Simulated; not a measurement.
# La2TaO2: a trial structure relaxed, part 2 of 4

Where does this trial cell of La2TaO2 go when cell and atoms are let free?

DFT PBE, scalar-relativistic, plane waves, PAW.

**4. A loose first relaxation**

Input file input.yaml:

```yaml
crystal:
  lattice:
    - [3.89300675, 0.0, 0.0]
    - [-1.94650338, 3.37144275, 0.0]
    - [0.0, 0.0, 6.46153841]
  atoms:
    - { symbol: La, position: [0.66666667, 0.33333333, 0.391] }
    - { symbol: La, position: [0.33333333, 0.66666667, 0.609] }
    - { symbol: Ta, position: [0.0, 0.0, 0.0] }
    - { symbol: O, position: [0.33333333, 0.66666667, 0.249] }
    - { symbol: O, position: [0.66666667, 0.33333333, 0.751] }
basis:
  ecutwfc: 420
kpoints:
  mp_grid: { grid: [6, 6, 4] }
hamiltonian:
  xc: pbe
scf:
  occupations: { method: gaussian, width: 0.1 }
  lower_state_search: "off"
output:
  forces: true
  stress: true
  eigenvalues: true
relax:
  adjacent_minimum: "off"
  f_tol: 0.04
  max_steps: 70
  cell: { stress_tol: 0.4 }
```

Launch:

```sh
dft run input.yaml --threads 1 --pin off --max-ram 2560MiB --backend cpu --events-out ev --progress --plain --runs-dir out
```

What it wrote:

```text
Warning: RAYON_NUM_THREADS=1 ignored (pool sized by the plan → 1); use --threads N
Engine: dft, x86_64-unknown-linux-gnu
Pseudopotentials: kind: paw
Pseudopotential: La, paw, valence charge 11, recommended cutoff 420 eV (normal), La.paw
Pseudopotential: Ta, paw, valence charge 13, recommended cutoff 420 eV (normal), Ta.paw
Pseudopotential: O, paw, valence charge 6, recommended cutoff 420 eV (normal), O.paw
Functional definition: PBE
  parameter kappa = 0.804
  parameter beta = 0.06672455060314922
  exchange = pbe_x(kappa = kappa, mu = beta*pi^2/3)
  correlation = pbe_c(beta = beta)
Crystal: 5 atoms, lattice volume = 84.808 Å³
Basis set: ecut = 420 eV, 1677 PW (Γ), exchange–correlation on 54×54×90 points (8 copies of the dense FFT grid, shifted against one another)
Bands: 29, of which v1, the nominal top of the filled ones, is band 24 counted from 1 (23 counted from 0)
Symmetry: 12 space group operations
Space group: P-3m1 (ITA 164), of the structure as read, at distance tolerance 4.4e-5 Å
k-points: 24 of 144
Non-local potential: La, projectors of the file, l = 0: 3, l = 1: 2, l = 2: 2, l = 3: 3
Non-local potential: Ta, projectors of the file, l = 0: 3, l = 1: 2, l = 2: 2, l = 3: 1
Non-local potential: O, projectors of the file, l = 0: 2, l = 1: 2, l = 2: 1
PAW form: soft (Blöchl's): semilocal exchange-correlation on the pseudo side does not see the compensation charge
PAW one-centre angular grid: La, 590 points (default); XC on 64 Gauss nodes
PAW one-centre angular grid: Ta, 590 points (default); XC on 64 Gauss nodes
PAW one-centre angular grid: O, 110 points (default); XC on 64 Gauss nodes
Initial density: superposition of atomic densities (neutral atoms: chi_scale 0, normalization atom), corrected by the library's trained network
Initial wavefunctions: pseudopotential atomic-orbital guess
Functional: x = pbe(κ = 0.804, μ = 0.2195149727645171), c = pbe(β = 0.06672455060314922)
SCF iter   1: F=—  HF=-23563.142470 eV  |F-HF|=—  |Δ(HF+E_count)|=         —  Δρ=1.49e-2  dr2=5.75e-1  ethr=1.77e-3  ⟨swp⟩=5.9  Hψ=3076  notcnv=0
preconditioner: auto → Kerker (q_TF=auto, 2.473 Å⁻¹)  [metal: Δε(μ)=0.061 eV  Ē_g=10.869 eV  σ=0.100 eV  W_gap=0.33  n_scr=22 (ndim 8)  ℏωp=23.9 eV  f_vac=0.000  D(μ)=5.38/eV (n_scr^D=54)]
SCF iter   2: F=—  HF=-23563.082298 eV  |F-HF|=—  |Δ(HF+E_count)|=   6.02e-2  Δρ=6.92e-3  dr2=1.08e-1  ethr=1.22e-3  ⟨swp⟩=2.0  Hψ=980  notcnv=0  defer=12
SCF iter   3: F=—  HF=-23563.065922 eV  |F-HF|=—  |Δ(HF+E_count)|=   1.64e-2  Δρ=1.92e-3  dr2=6.36e-3  ethr=2.29e-4  ⟨swp⟩=2.8  Hψ=1288  notcnv=0  defer=15
SCF iter   4: F=—  HF=-23563.065343 eV  |F-HF|=—  |Δ(HF+E_count)|=   5.79e-4  Δρ=6.61e-4  dr2=2.88e-4  ethr=1.35e-5  ⟨swp⟩=2.1  Hψ=1015  notcnv=0  defer=15
SCF iter   5: F=—  HF=-23563.065405 eV  |F-HF|=—  |Δ(HF+E_count)|=   6.27e-5  Δρ=1.33e-4  dr2=1.40e-5  ethr=6.12e-7  ⟨swp⟩=2.5  Hψ=1074  notcnv=0  defer=15
SCF iter   6: F=—  HF=-23563.065461 eV  |F-HF|=—  |Δ(HF+E_count)|=   5.60e-5  Δρ=3.68e-5  dr2=8.32e-7  ethr=2.97e-8  ⟨swp⟩=2.2  Hψ=1225  notcnv=0  defer=16
SCF iter   7: F=-23563.065462 eV  HF=-23563.065462 eV  |F-HF|=7.95e-9  |Δ(HF+E_count)|=   2.59e-7  Δρ=7.41e-6  dr2=4.86e-8  ethr=2.13e-10  ⟨swp⟩=10.0  Hψ=3759  notcnv=0
SCF 1 converged in 7 iterations: F = -23563.065462 eV  dr2 = 4.86e-8
relax step   1: F+E_penalty+E_count = -23563.06546154 eV  Δ(F+E_penalty+E_count) = +0.000e0 eV  max|allowed force component| = 7.196e0 eV/Å  Δτ_max = 0.0000 Å  P = +20.227 GPa  Ω = 84.808 Å³  (7 SCF iters, dr2 threshold 1.00e-7 eV, accepted)
Crystal: 5 atoms, lattice volume = 88.896 Å³
Basis set: ecut = 420 eV, 1761 PW (Γ), exchange–correlation on 54×54×90 points (8 copies of the dense FFT grid, shifted against one another)
Initial density: handed on by an earlier stage of this run
Initial wavefunctions: those handed on with the density
SCF iter   1: F=—  HF=-23567.304281 eV  |F-HF|=—  |Δ(HF+E_count)|=         —  Δρ=5.85e-2  dr2=1.90e1  ethr=3.10e-3  ⟨swp⟩=9.9  Hψ=3944  notcnv=0
preconditioner: auto → Kerker (q_TF=auto, 2.453 Å⁻¹)  [metal: Δε(μ)=0.016 eV  Ē_g=10.529 eV  σ=0.100 eV  W_gap=0.09  n_scr=22 (ndim 8)  ℏωp=23.3 eV  f_vac=0.000  D(μ)=3.01/eV (n_scr^D=22)]
SCF iter   2: F=—  HF=-23565.831020 eV  |F-HF|=—  |Δ(HF+E_count)|=    1.47e0  Δρ=2.59e-2  dr2=4.13e0  ethr=3.10e-3  ⟨swp⟩=3.0  Hψ=1306  notcnv=0  defer=22
SCF iter   3: F=—  HF=-23565.413017 eV  |F-HF|=—  |Δ(HF+E_count)|=   4.18e-1  Δρ=6.93e-3  dr2=5.69e-2  ethr=3.10e-3  ⟨swp⟩=4.0  Hψ=1475  notcnv=0  defer=22
SCF iter   4: F=—  HF=-23565.403805 eV  |F-HF|=—  |Δ(HF+E_count)|=   9.21e-3  Δρ=2.57e-3  dr2=7.54e-3  ethr=1.21e-4  ⟨swp⟩=3.0  Hψ=1477  notcnv=0  defer=18
SCF iter   5: F=—  HF=-23565.402835 eV  |F-HF|=—  |Δ(HF+E_count)|=   9.71e-4  Δρ=7.60e-4  dr2=8.13e-4  ethr=1.60e-5  ⟨swp⟩=2.0  Hψ=916  notcnv=0  defer=18
SCF iter   6: F=—  HF=-23565.402755 eV  |F-HF|=—  |Δ(HF+E_count)|=   7.94e-5  Δρ=2.71e-4  dr2=1.65e-4  ethr=1.73e-6  ⟨swp⟩=2.1  Hψ=1060  notcnv=0  defer=18
SCF iter   7: F=—  HF=-23565.402695 eV  |F-HF|=—  |Δ(HF+E_count)|=   6.00e-5  Δρ=6.19e-5  dr2=5.25e-6  ethr=3.52e-7  ⟨swp⟩=2.2  Hψ=1061  notcnv=0  defer=18
SCF iter   8: F=-23565.402695 eV  HF=-23565.402695 eV  |F-HF|=2.52e-7  |Δ(HF+E_count)|=   2.07e-7  Δρ=1.82e-5  dr2=4.67e-7  ethr=1.06e-9  ⟨swp⟩=12.0  Hψ=4488  notcnv=0
SCF 2 converged in 8 iterations: F = -23565.402695 eV  dr2 = 4.67e-7
relax step   2: F+E_penalty+E_count = -23565.40269474 eV  Δ(F+E_penalty+E_count) = -2.337e0 eV  max|allowed force component| = 3.417e0 eV/Å  Δτ_max = 0.1949 Å  P = +7.087 GPa  Ω = 88.896 Å³  energy of the carried Pulay correction = -7.426e-3 eV  (8 SCF iters, dr2 threshold 5.00e-7 eV, accepted)
Crystal: 5 atoms, lattice volume = 90.363 Å³
SCF iter   1: F=—  HF=-23567.602006 eV  |F-HF|=—  |Δ(HF+E_count)|=         —  Δρ=4.50e-2  dr2=1.17e1  ethr=3.10e-3  ⟨swp⟩=10.0  Hψ=3918  notcnv=0
preconditioner: auto → Kerker (q_TF=auto, 2.447 Å⁻¹)  [metal: Δε(μ)=0.028 eV  Ē_g=10.581 eV  σ=0.100 eV  W_gap=0.16  n_scr=22 (ndim 8)  ℏωp=23.1 eV  f_vac=0.000  D(μ)=3.30/eV (n_scr^D=22)]
SCF iter   2: F=—  HF=-23566.659010 eV  |F-HF|=—  |Δ(HF+E_count)|=   9.43e-1  Δρ=2.15e-2  dr2=2.96e0  ethr=3.10e-3  ⟨swp⟩=3.1  Hψ=1241  notcnv=0  defer=21
SCF iter   3: F=—  HF=-23566.365399 eV  |F-HF|=—  |Δ(HF+E_count)|=   2.94e-1  Δρ=7.34e-3  dr2=5.62e-2  ethr=3.10e-3  ⟨swp⟩=3.5  Hψ=1272  notcnv=0  defer=21
SCF iter   4: F=—  HF=-23566.358386 eV  |F-HF|=—  |Δ(HF+E_count)|=   7.01e-3  Δρ=2.47e-3  dr2=9.43e-3  ethr=1.20e-4  ⟨swp⟩=2.5  Hψ=1086  notcnv=0  defer=17
SCF iter   5: F=—  HF=-23566.356798 eV  |F-HF|=—  |Δ(HF+E_count)|=   1.59e-3  Δρ=6.86e-4  dr2=1.33e-3  ethr=2.01e-5  ⟨swp⟩=2.1  Hψ=1175  notcnv=0  defer=17
SCF iter   6: F=—  HF=-23566.356682 eV  |F-HF|=—  |Δ(HF+E_count)|=   1.16e-4  Δρ=2.02e-4  dr2=1.16e-4  ethr=2.84e-6  ⟨swp⟩=2.1  Hψ=1008  notcnv=0  defer=17
SCF iter   7: F=—  HF=-23566.356675 eV  |F-HF|=—  |Δ(HF+E_count)|=   6.81e-6  Δρ=4.57e-5  dr2=2.90e-6  ethr=2.46e-7  ⟨swp⟩=2.0  Hψ=738  notcnv=0  defer=16
SCF iter   8: F=-23566.356675 eV  HF=-23566.356675 eV  |F-HF|=1.84e-7  |Δ(HF+E_count)|=   2.32e-7  Δρ=1.42e-5  dr2=3.23e-7  ethr=1.06e-9  ⟨swp⟩=11.8  Hψ=4550  notcnv=0
SCF 3 converged in 8 iterations: F = -23566.356675 eV  dr2 = 3.23e-7
relax step   3: F+E_penalty+E_count = -23566.35667506 eV  Δ(F+E_penalty+E_count) = -9.540e-1 eV  max|allowed force component| = 1.313e0 eV/Å  Δτ_max = 0.1841 Å  P = +5.882 GPa  Ω = 90.363 Å³  energy of the carried Pulay correction = -1.001e-2 eV  (8 SCF iters, dr2 threshold 5.00e-7 eV, accepted)
[... from here on, the SCF cycles and remarks between the steps are left out ...]
relax step   4: F+E_penalty+E_count = -23566.77043776 eV  Δ(F+E_penalty+E_count) = -4.138e-1 eV  max|allowed force component| = 4.884e-1 eV/Å  Δτ_max = 0.1241 Å  P = +2.213 GPa  Ω = 95.979 Å³  energy of the carried Pulay correction = -1.950e-2 eV  (8 SCF iters, dr2 threshold 5.00e-7 eV, accepted)
relax step   5: F+E_penalty+E_count = -23566.93661802 eV  Δ(F+E_penalty+E_count) = -1.662e-1 eV  max|allowed force component| = 1.627e-1 eV/Å  Δτ_max = 0.0762 Å  P = -0.458 GPa  Ω = 101.444 Å³  energy of the carried Pulay correction = -2.819e-2 eV  (9 SCF iters, dr2 threshold 5.00e-7 eV, accepted)
relax step   6: F+E_penalty+E_count = -23566.99888949 eV  Δ(F+E_penalty+E_count) = -6.227e-2 eV  max|allowed force component| = 1.254e-1 eV/Å  Δτ_max = 0.0464 Å  P = -2.385 GPa  Ω = 105.835 Å³  energy of the carried Pulay correction = -3.482e-2 eV  (8 SCF iters, dr2 threshold 5.00e-7 eV, accepted)
relax step   7: F+E_penalty+E_count = -23567.07840240 eV  Δ(F+E_penalty+E_count) = -7.951e-2 eV  max|allowed force component| = 1.361e-1 eV/Å  Δτ_max = 0.0031 Å  P = -0.420 GPa  Ω = 104.768 Å³  energy of the carried Pulay correction = -3.324e-2 eV  (7 SCF iters, dr2 threshold 5.00e-7 eV, accepted)
relax step   8: F+E_penalty+E_count = -23567.09320751 eV  Δ(F+E_penalty+E_count) = -1.481e-2 eV  max|allowed force component| = 1.768e-1 eV/Å  Δτ_max = 0.0315 Å  P = -1.418 GPa  Ω = 104.583 Å³  energy of the carried Pulay correction = -3.296e-2 eV  (8 SCF iters, dr2 threshold 5.00e-7 eV, accepted)
relax step   9: F+E_penalty+E_count = -23567.12440921 eV  Δ(F+E_penalty+E_count) = -3.120e-2 eV  max|allowed force component| = 3.017e-1 eV/Å  Δτ_max = 0.0497 Å  P = -1.184 GPa  Ω = 103.420 Å³  energy of the carried Pulay correction = -3.121e-2 eV  (8 SCF iters, dr2 threshold 5.00e-7 eV, accepted)
relax step  10: F+E_penalty+E_count = -23567.37205337 eV  Δ(F+E_penalty+E_count) = -2.476e-1 eV  max|allowed force component| = 9.669e-1 eV/Å  Δτ_max = 0.1955 Å  P = -1.842 GPa  Ω = 99.802 Å³  energy of the carried Pulay correction = -2.563e-2 eV  (10 SCF iters, dr2 threshold 5.00e-7 eV, accepted)
relax step  11: F+E_penalty+E_count = -23567.90959006 eV  Δ(F+E_penalty+E_count) = -5.375e-1 eV  max|allowed force component| = 1.726e0 eV/Å  Δτ_max = 0.1934 Å  P = -5.178 GPa  Ω = 96.778 Å³  energy of the carried Pulay correction = -2.080e-2 eV  (10 SCF iters, dr2 threshold 5.00e-7 eV, accepted)
relax step  12: F+E_penalty+E_count = -23568.74475942 eV  Δ(F+E_penalty+E_count) = -8.352e-1 eV  max|allowed force component| = 1.382e0 eV/Å  Δτ_max = 0.1908 Å  P = -5.956 GPa  Ω = 93.257 Å³  energy of the carried Pulay correction = -1.497e-2 eV  (10 SCF iters, dr2 threshold 5.00e-7 eV, accepted)
relax step  13: F+E_penalty+E_count = -23569.17270190 eV  Δ(F+E_penalty+E_count) = -4.279e-1 eV  max|allowed force component| = 1.550e-1 eV/Å  Δτ_max = 0.1970 Å  P = +1.054 GPa  Ω = 88.524 Å³  energy of the carried Pulay correction = -6.765e-3 eV  (10 SCF iters, dr2 threshold 5.00e-7 eV, accepted)
relax step  14: F+E_penalty+E_count = -23569.27679332 eV  Δ(F+E_penalty+E_count) = -1.041e-1 eV  max|allowed force component| = 2.295e-1 eV/Å  Δτ_max = 0.0390 Å  P = +0.169 GPa  Ω = 88.821 Å³  energy of the carried Pulay correction = -7.293e-3 eV  (8 SCF iters, dr2 threshold 5.00e-7 eV, accepted)
relax step  15: F+E_penalty+E_count = -23569.24283000 eV  Δ(F+E_penalty+E_count) = +3.396e-2 eV  max|allowed force component| = 8.988e-1 eV/Å  Δτ_max = 0.1444 Å  P = +4.445 GPa  Ω = 89.514 Å³  energy of the carried Pulay correction = -8.518e-3 eV  (10 SCF iters, dr2 threshold 5.00e-7 eV, rejected (line search))
relax step  16: F+E_penalty+E_count = -23569.34282134 eV  Δ(F+E_penalty+E_count) = -6.603e-2 eV  max|allowed force component| = 2.835e-1 eV/Å  Δτ_max = 0.0881 Å  P = +0.523 GPa  Ω = 90.774 Å³  energy of the carried Pulay correction = -1.072e-2 eV  (12 SCF iters, accepted)
relax step  17: F+E_penalty+E_count = -23569.44709094 eV  Δ(F+E_penalty+E_count) = -1.043e-1 eV  max|allowed force component| = 3.520e-1 eV/Å  Δτ_max = 0.0978 Å  P = +0.787 GPa  Ω = 93.275 Å³  energy of the carried Pulay correction = -1.500e-2 eV  (9 SCF iters, dr2 threshold 5.00e-7 eV, accepted)
relax step  18: F+E_penalty+E_count = -23569.39061697 eV  Δ(F+E_penalty+E_count) = +5.647e-2 eV  max|allowed force component| = 9.899e-1 eV/Å  Δτ_max = 0.1376 Å  P = +1.803 GPa  Ω = 97.356 Å³  energy of the carried Pulay correction = -2.174e-2 eV  (9 SCF iters, dr2 threshold 5.00e-7 eV, rejected (line search))
relax step  19: F+E_penalty+E_count = -23569.50830555 eV  Δ(F+E_penalty+E_count) = -6.121e-2 eV  max|allowed force component| = 1.100e-1 eV/Å  Δτ_max = 0.0712 Å  P = -0.262 GPa  Ω = 95.269 Å³  energy of the carried Pulay correction = -1.833e-2 eV  (11 SCF iters, accepted)
relax step  20: F+E_penalty+E_count = -23569.51531881 eV  Δ(F+E_penalty+E_count) = -7.013e-3 eV  max|allowed force component| = 1.392e-1 eV/Å  Δτ_max = 0.0385 Å  P = +0.144 GPa  Ω = 96.056 Å³  energy of the carried Pulay correction = -1.963e-2 eV  (8 SCF iters, dr2 threshold 5.00e-7 eV, accepted)
relax step  21: F+E_penalty+E_count = -23569.51903605 eV  Δ(F+E_penalty+E_count) = -3.717e-3 eV  max|allowed force component| = 6.594e-2 eV/Å  Δτ_max = 0.0154 Å  P = +0.496 GPa  Ω = 95.349 Å³  energy of the carried Pulay correction = -1.846e-2 eV  (7 SCF iters, dr2 threshold 5.00e-7 eV, accepted)
relax step  22: F+E_penalty+E_count = -23569.52049828 eV  Δ(F+E_penalty+E_count) = -1.462e-3 eV  max|allowed force component| = 1.684e-2 eV/Å  Δτ_max = 0.0139 Å  P = -0.146 GPa  Ω = 95.671 Å³  energy of the carried Pulay correction = -1.899e-2 eV  (6 SCF iters, dr2 threshold 5.00e-7 eV, accepted)
relax step  23: F+E_penalty+E_count = -23569.64406942 eV  Δ(F+E_penalty+E_count) = -1.236e-1 eV  max|allowed force component| = 1.146e-2 eV/Å  Δτ_max = 0.0000 Å  P = +1.318 GPa  Ω = 95.671 Å³  stress off target by 3.30e0 GPa  SCF on the basis re-selected at this cell (its energy is not comparable with the rows above)  (7 SCF iters)
relax step  24: F+E_penalty+E_count = -23569.67101818 eV  Δ(F+E_penalty+E_count) = -2.695e-2 eV  max|allowed force component| = 2.496e-2 eV/Å  Δτ_max = 0.0362 Å  P = -0.154 GPa  Ω = 98.669 Å³  energy of the carried Pulay correction = -5.796e-3 eV  (8 SCF iters, dr2 threshold 5.00e-7 eV, accepted)
iter 1 solved again at ethr=7.91e-7 eV; its pass at ethr=3.10e-3 eV (dr2=3.72e-4 eV) is discarded
SCF iter   1: F=—  HF=-23569.677902 eV  |F-HF|=—  |Δ(HF+E_count)|=         —  Δρ=2.90e-4  dr2=1.07e-5  ethr=7.91e-7  ⟨swp⟩=4.3  Hψ=5201  notcnv=0
preconditioner: auto → Kerker (q_TF=auto, 2.411 Å⁻¹)  [metal: Δε(μ)=0.020 eV  Ē_g=11.204 eV  σ=0.100 eV  W_gap=0.11  n_scr=24 (ndim 8)  ℏωp=22.1 eV  f_vac=0.000  D(μ)=3.99/eV (n_scr^D=36)]
SCF iter   2: F=—  HF=-23569.678067 eV  |F-HF|=—  |Δ(HF+E_count)|=   1.66e-4  Δρ=1.44e-4  dr2=3.00e-6  ethr=2.27e-8  ⟨swp⟩=2.0  Hψ=1195  notcnv=0
SCF iter   3: F=—  HF=-23569.678093 eV  |F-HF|=—  |Δ(HF+E_count)|=   2.54e-5  Δρ=6.12e-5  dr2=4.25e-7  ethr=6.38e-9  ⟨swp⟩=2.0  Hψ=928  notcnv=0
SCF iter   4: F=—  HF=-23569.678098 eV  |F-HF|=—  |Δ(HF+E_count)|=   5.41e-6  Δρ=3.62e-6  dr2=2.46e-8  ethr=9.04e-10  ⟨swp⟩=2.1  Hψ=1131  notcnv=0
SCF iter   5: F=-23569.678098 eV  HF=-23569.678098 eV  |F-HF|=1.06e-9  |Δ(HF+E_count)|=  6.91e-10  Δρ=1.35e-6  dr2=1.69e-9  ethr=6.81e-12  ⟨swp⟩=7.6  Hψ=3771  notcnv=0
SCF 25 converged in 5 iterations: F = -23569.678098 eV  dr2 = 1.69e-9
relax step  25: F+E_penalty+E_count = -23569.67809803 eV  Δ(F+E_penalty+E_count) = -7.080e-3 eV  max|allowed force component| = 2.556e-2 eV/Å  Δτ_max = 0.0000 Å  P = -0.118 GPa  Ω = 98.669 Å³  stress off target by 3.65e-1 GPa  SCF on the basis re-selected at this cell (its energy is not comparable with the rows above)  (5 SCF iters)
basis re-selected at this cell: Δ(F+E_penalty+E_count) = -7.080e-3 eV, ΔP = +0.035 GPa vs the last step (what re-selecting the basis moved, of the pressure what is left beyond the Pulay correction that the steps carried, after the strain that the cell walked since its last selection, with what the two solves' SCF thresholds leave and, on support functions, any second-order correction that the steps lacked; it is no measure of the basis error at this ecutwfc). This SCF's stress stands 3.65e-1 GPa from its target on what of the cell is left free (relax.cell.stress_tol is 4.00e-1 GPa) and its largest allowed force component is 2.56e-2 eV/Å (relax.f_tol is 4.00e-2 eV/Å): within both
SCF converged after 5 iterations
Free energy (F): -23569.678098 eV
Harris-Foulkes:  -23569.678098 eV  (|F-HF|=1.06e-9)
Internal energy: -23569.658147 eV  (E = F + TS)
E sigma→0 (E₀):  -23569.668123 eV
Entropy (-TS):   -0.019951 eV (-3.990 meV/atom)
Fermi energy:    13.342672 eV
--- Per-component energies (eV) ---
  E_band       = -193.983484
  E_kinetic    = 1106.054357
  E_local      = -3645.090108  (includes V_loc(G=0)·N_el)
  E_nonlocal   = 302.887566
  E_hartree    = 1521.667602
  E_xc         = -646.123521
  E_vxc        = -689.673844  (∫ρ·V_xc dr)
  E_paw        = -19545.961472  (= ΣΔE_a)
  E_vpaw       = -311.502775  (= ΣTr[D̂ρ^β])
  E_aug_tail   = 0.004938  (compensation charges beyond the density's cutoff)
  E_ewald      = -2663.097510
  E_smearing   = -0.019951  (= −TS)
  E_closure    = 0.000000  (closes the sum)
  Σ components = -23569.678098   (vs F -23569.678098, Δ=0.00e0)
--- Forces (eV/Å), atoms counted from 1 ---
  atom   1  La    -0.00000000    -0.00000000     0.02556185
  atom   2  La     0.00000000     0.00000000    -0.02556185
  atom   3  Ta     0.00000000     0.00000000     0.00000000
  atom   4  O     -0.00000000    -0.00000000     0.02014963
  atom   5  O      0.00000000     0.00000000    -0.02014963
  max |Σ_I F_I| component: 2.31e-18 eV/Å
--- Stress (GPa, compression-positive) ---
       -0.360189      -0.000000       0.000000
       -0.000000      -0.360189      -0.000000
        0.000000       0.000000       0.365330
  P = ⅓ Tr σ = -0.1183 GPa (-1.183 kbar)
--- Band table (eV; the first three rows and the last of 24) ---
  k-point 0: bands = ["-54.9494", "-21.5800", "-21.5800", "-21.3856", "-19.2630", "-19.1564", "-7.4327", "-5.4222", "-2.8665", "-2.6415", "-2.5900", "-2.5900", "-2.5145", "-2.5145", "5.8890", "5.8890", "7.1282", "8.8578", "9.0532", "9.0532", "11.1762", "12.2263", "12.2263", "12.8056", "13.5197", "15.0516", "15.2842", "15.3376", "15.3376"]
  k-point 1: bands = ["-54.9494", "-21.5800", "-21.5800", "-21.3857", "-19.2522", "-19.1672", "-7.4245", "-5.4272", "-3.0419", "-2.5807", "-2.5807", "-2.5240", "-2.5240", "-2.4585", "5.8892", "5.8892", "7.1201", "8.7250", "9.0554", "9.0554", "11.5054", "12.2552", "12.2552", "12.6793", "13.6116", "14.8263", "15.2720", "15.3379", "15.3379"]
  k-point 2: bands = ["-54.9494", "-21.5800", "-21.5800", "-21.3859", "-19.2374", "-19.1820", "-7.4162", "-5.4324", "-3.1436", "-2.5660", "-2.5660", "-2.5390", "-2.5390", "-2.3492", "5.8893", "5.8893", "7.1122", "8.6091", "9.0575", "9.0575", "12.0817", "12.2466", "12.2853", "12.2853", "13.9062", "14.4006", "15.2910", "15.3572", "15.3572"]
  k-point 23: bands = ["-54.9467", "-21.6783", "-21.6783", "-21.3203", "-19.0879", "-19.0879", "-6.4065", "-6.4065", "-3.2893", "-3.2298", "-3.0937", "-3.0937", "-2.7290", "-2.7290", "5.9654", "7.4556", "7.4556", "8.9824", "8.9824", "9.3570", "12.0371", "13.1362", "13.1362", "13.5222", "14.2957", "14.2957", "14.5136", "15.2998", "15.2998"]
--- Relaxed structure (23 steps of the walk, 21 accepted, 2 SCFs on fresh bases) ---
  F+E_penalty+E_count = -23569.67809803 eV   max|allowed force component| = 2.556e-2 eV/Å   (the final SCF, on the basis selected at the relaxed cell)
  cell:  # Å, volume = 98.6687 Å³
    - [3.814393552588885, 2.828457950907967e-9, 2.761728137318102e-17]
    - [-1.9071967787439588, 3.3033617151593195, -1.380864070432569e-17]
    - [4.583863723762095e-17, 5.00401656482548e-33, 7.830652321277099]
  atoms:
    - { symbol: La, position: [0.6666666666666665, 0.3333333333333333, 0.27267384779725906] }
    - { symbol: La, position: [0.33333333333333326, 0.6666666666666664, 0.7273261522027413] }
    - { symbol: Ta, position: [-7.284731641786684e-34, -1.8470352122452267e-34, 1.3423455575936184e-19] }
    - { symbol: O, position: [0.3333333333333332, 0.6666666666666664, 0.08001406963691027] }
    - { symbol: O, position: [0.6666666666666665, 0.3333333333333333, 0.9199859303630897] }
```

Wall time 4.9 min (1 thread of AMD EPYC (Zen 3), shared host); peak memory 0.44 GiB.

The steps of the relaxation:

```csv
step,energy from step 1 (eV/cell),largest force component (eV/Å),pressure (GPa),volume (Å³)
1,0.0000,7.1964,20.23,84.81
2,-2.3372,3.4169,7.09,88.90
3,-3.2912,1.3129,5.88,90.36
4,-3.7050,0.4884,2.21,95.98
5,-3.8712,0.1627,-0.46,101.44
6,-3.9334,0.1254,-2.39,105.84
7,-4.0129,0.1361,-0.42,104.77
8,-4.0277,0.1768,-1.42,104.58
9,-4.0589,0.3017,-1.18,103.42
10,-4.3066,0.9669,-1.84,99.80
11,-4.8441,1.7259,-5.18,96.78
12,-5.6793,1.3820,-5.96,93.26
13,-6.1072,0.1550,1.05,88.52
14,-6.2113,0.2295,0.17,88.82
15,-6.1774,0.8988,4.45,89.51
16,-6.2774,0.2835,0.52,90.77
17,-6.3816,0.3520,0.79,93.27
18,-6.3252,0.9899,1.80,97.36
19,-6.4428,0.1100,-0.26,95.27
20,-6.4499,0.1392,0.14,96.06
21,-6.4536,0.0659,0.50,95.35
22,-6.4550,0.0168,-0.15,95.67
23,-6.5786,0.0115,1.32,95.67
24,-6.6056,0.0250,-0.15,98.67
25,-6.6126,0.0256,-0.12,98.67
```

Step 1 is the start. Steps 23, 25 each repeat the geometry before them on a plane-wave basis chosen anew, so the energy can jump there without any move. Steps 15, 18 were tried and not accepted.

|  | before | after | change |
| --- | --- | --- | --- |
| a (Å) | 3.893 | 3.814 | -2.0 % |
| b (Å) | 3.893 | 3.814 | -2.0 % |
| c (Å) | 6.462 | 7.831 | +21.2 % |
| volume (Å³/atom) | 16.96 | 19.73 | +16.3 % |
| shortest distance (Å) | 2.326 | 2.290 | -1.6 % |
| space group (0.01 Å) | P-3m1 | P-3m1 | same |


Forces and stress were held to the start's 12 operations: a distortion of lower symmetry was not tested.

[end of part 2 of 4]
